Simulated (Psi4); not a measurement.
**WO3 (tungsten trioxide) at MP3/def2-SVPD (core potential)**

What is the vertical singlet–triplet gap of WO3 (tungsten trioxide) at MP3/def2-SVPD (core potential)? 

Program for the calculation: Psi4 1.11.

1 further run of the same task is left out (set aside as unsound or not needed).

## (1) Starting point

WO3: 4 atoms, total charge 0, spin state singlet. As SMILES, `[O]=[W](=[O])=[O]`. Geometry: relaxed at PBE0-D4/def2-TZVP.

Bond lengths: O1–W2 1.716 Å, W2–O3 1.716 Å, W2–O4 1.716 Å. Angles: O1–W2–O3 107.5°, O1–W2–O4 107.5°, O3–W2–O4 107.5°.

## (2) The energy at MP3/def2-SVPD (core potential)

The input, o3w.xyz:

```xyz
4
O3W
O     -0.237500     0.265200     1.555000
W     -0.366400    -0.283700    -0.065200
O      1.071700    -1.143300    -0.433900
O     -0.412200     1.101500    -1.076300
```

The input, run_ase.py:

```python
import numpy as np
from ase.calculators.psi4 import Psi4
from ase.io import read

mol = read('o3w.xyz')
calc = Psi4(atoms=mol, method='mp3', basis='def2-SVPD', memory='1600MB', num_threads=1, charge=0, multiplicity=1, label='psi4-calc', reference='rhf')
calc.psi4.set_options({'puream': True, 'e_convergence': 1e-09, 'd_convergence': 1e-08, 'scf_type': 'pk', 'num_frozen_docc': 3, 'mp_type': 'conv'})
mol.calc = calc

print(f'energy: {mol.get_potential_energy():.6f} eV')
```

Started as:

```
$ python run_ase.py
```

psi4-calc.dat:

```text
[...]
    !!!  WARNING: ECP capability is in beta. Please check occupations closely.  !!!
[...]
  Running in c1 symmetry.
[...]
  Nuclear repulsion =  140.368928856597250
[...]
  Multiplicity = 1
[...]
  Nalpha       = 19
  Nbeta        = 19
[...]
    Number of basis functions: 104
[...]
   @RHF iter   1:  -290.01220259551553   -1.09240e+00   1.25685e-02 ADIIS/DIIS
[...]
   @RHF iter  17:  -290.78752648672327   -6.30962e-12   5.14759e-09 DIIS
[...]
    Orbital Energies [Eh]
    ---------------------
    Doubly Occupied:
       1A    -20.591888     2A    -20.591885     3A    -20.591873
       4A     -3.608284     5A     -2.105428     6A     -2.105415
       7A     -2.091248     8A     -1.255632     9A     -1.228645
      10A     -1.228634    11A     -0.625597    12A     -0.625594
      13A     -0.593009    14A     -0.578849    15A     -0.578833
      16A     -0.497272    17A     -0.484140    18A     -0.481533
      19A     -0.481523
[...]
  @RHF Final Energy:  -290.78752648672327
   => Energetics <=
    Nuclear Repulsion Energy =            140.3689288565972504
    One-Electron Energy =                -701.6223472217816379
    Two-Electron Energy =                 270.4658918784611501
    Total Energy =                       -290.7875264867232659
[...]
 Multipole Moments:
 ------------------------------------------------------------------------------------
     Multipole            Electronic (a.u.)      Nuclear  (a.u.)        Total (a.u.)
 ------------------------------------------------------------------------------------
 L = 1.  Multiply by 2.5417464519 to convert [e a0] to [Debye]
 Dipole X            :        -17.6016094           15.4639477           -2.1376618
 Dipole Y            :        -12.4329739           10.9229633           -1.5100106
 Dipole Z            :         -2.7815560            2.4438161           -0.3377399
 Magnitude           :                                                    2.6389009
[...]
	SCS-MP2 Total Energy (a.u.)        :  -291.74048380089152
	SOS-MP2 Total Energy (a.u.)        :  -291.70565523486880
[...]
	SOS-PI-MP2 Total Energy (a.u.)     :  -291.77628052318767
[...]
	MP2 Total Energy (a.u.)            :  -291.81014093293675
[...]
	SCS-MP3 Total Energy (a.u.)        :  -291.70513898816068
[...]
	MP3 Total Energy (a.u.)            :  -291.66876168201338
[...]
```

The script printed:

```text
energy: -7936.711265 eV
```

Wall time 17 s (1 thread of AMD EPYC 9B14 (Zen 4), shared host); peak memory 0.97 GiB.

## (3) The triplet at the same level

The input, o3w.py:

```python
import psi4

psi4.set_memory(1600000000)
psi4.set_num_threads(1)
psi4.set_output_file('output.dat', False)

m = psi4.geometry("""
0 3
O     -0.237500     0.265200     1.555000
W     -0.366400    -0.283700    -0.065200
O      1.071700    -1.143300    -0.433900
O     -0.412200     1.101500    -1.076300
units angstrom
symmetry c1
no_reorient
no_com
""")

options = {'basis': 'def2-SVPD', 'reference': 'uhf', 'puream': True, 'e_convergence': 1e-09, 'd_convergence': 1e-08, 'scf_type': 'pk', 'num_frozen_docc': 3, 'maxiter': 100, 'mp_type': 'conv'}
psi4.set_options(options)

E, wfn = psi4.energy('mp3', return_wfn=True)
print(f'total energy {E:.8f} hartree = {E * 27.211386:.5f} eV')
```

Started as:

```
$ python o3w.py
```

output.dat:

```text
[...]
    !!!  WARNING: ECP capability is in beta. Please check occupations closely.  !!!
[...]
  Running in c1 symmetry.
[...]
  Nuclear repulsion =  140.368928856597250
[...]
  Multiplicity = 3
[...]
  Nalpha       = 20
  Nbeta        = 18
[...]
    Number of basis functions: 104
[...]
   @UHF iter   1:  -290.17034640454551   -1.06823e+00   9.74614e-03 ADIIS/DIIS
[...]
   @UHF iter  43:  -290.76444139012852   -1.01750e-11   7.09533e-09 DIIS
[...]
   @S^2 Observed:                2.240115086E+00
[...]
    Orbital Energies [Eh]
    ---------------------
    Alpha Occupied:
       1A    -20.673246     2A    -20.673198     3A    -20.568957
       4A     -3.578135     5A     -2.082458     6A     -2.080801
       7A     -2.068315     8A     -1.366600     9A     -1.343854
      10A     -1.210577    11A     -0.740709    12A     -0.681414
      13A     -0.662761    14A     -0.651998    15A     -0.649940
      16A     -0.636569    17A     -0.534054    18A     -0.505386
      19A     -0.494259    20A     -0.378988
    Alpha Virtual:
      21A      0.036144    22A      0.039965    23A      0.059011
      24A      0.082912    25A      0.092547    26A      0.099431
[...]
  @UHF Final Energy:  -290.76444139012852
   => Energetics <=
    Nuclear Repulsion Energy =            140.3689288565972504
    One-Electron Energy =                -700.8940944518867582
    Two-Electron Energy =                 269.7607242051610115
    Total Energy =                       -290.7644413901285247
  UHF NO Occupations:
  HONO-2 :   18  A 1.8826555
  HONO-1 :   19  A 1.0000000
[...]
 Multipole Moments:
 ------------------------------------------------------------------------------------
     Multipole            Electronic (a.u.)      Nuclear  (a.u.)        Total (a.u.)
 ------------------------------------------------------------------------------------
 L = 1.  Multiply by 2.5417464519 to convert [e a0] to [Debye]
 Dipole X            :          1.8786719           -3.3138237           -1.4351519
 Dipole Y            :          4.0596247           -4.1282957           -0.0686710
 Dipole Z            :          1.1207208           -1.0476642            0.0730566
 Magnitude           :                                                    1.4386500
[...]
	SCS-MP2 Total Energy (a.u.)        :  -291.60362205906750
	SOS-MP2 Total Energy (a.u.)        :  -291.57259565782374
[...]
	SOS-PI-MP2 Total Energy (a.u.)     :  -291.63476137072337
[...]
	MP2 Total Energy (a.u.)            :  -291.66567486155498
[...]
	SCS-MP3 Total Energy (a.u.)        :  -291.58582710525752
[...]
	MP3 Total Energy (a.u.)            :  -291.59449504631499
[...]
```

On the terminal:

```text
total energy -291.59449505 hartree = -7934.69036 eV
```

Wall time 43 s (1 thread of AMD EPYC 9B14 (Zen 4), shared host); peak memory 1 GiB.

## (4) What came out

At MP3/def2-SVPD (core potential), 3 core orbitals frozen:

| quantity | value |
| --- | --- |
| singlet: total energy | -291.66876 Eh |
| singlet: HOMO energy (Hartree–Fock orbitals) | -13.10 eV |
| singlet: LUMO energy (Hartree–Fock orbitals) | -2.40 eV |
| singlet: HOMO–LUMO gap (Hartree–Fock orbitals) | 10.71 eV |
| singlet: correlation energy (3 core orbitals frozen) | -881.2 mEh |
| triplet: total energy | -291.59450 Eh |
| triplet: HOMO energy (Hartree–Fock orbitals) (highest over α and β) | -10.31 eV |
| triplet: LUMO energy (Hartree–Fock orbitals) (lowest over α and β) | -1.35 eV |
| triplet: correlation energy (3 core orbitals frozen) | -830.1 mEh |
| triplet: ⟨S²⟩ of the reference determinant | 2.240 |
| vertical energy of the triplet above the singlet | 2.021 eV |

**Reading.** At this shape the triplet lies 2.02 eV (195 kJ/mol) above the singlet. ⟨S²⟩ (triplet) is 2.24 where a pure triplet has 2.00: the reference is spin-contaminated.
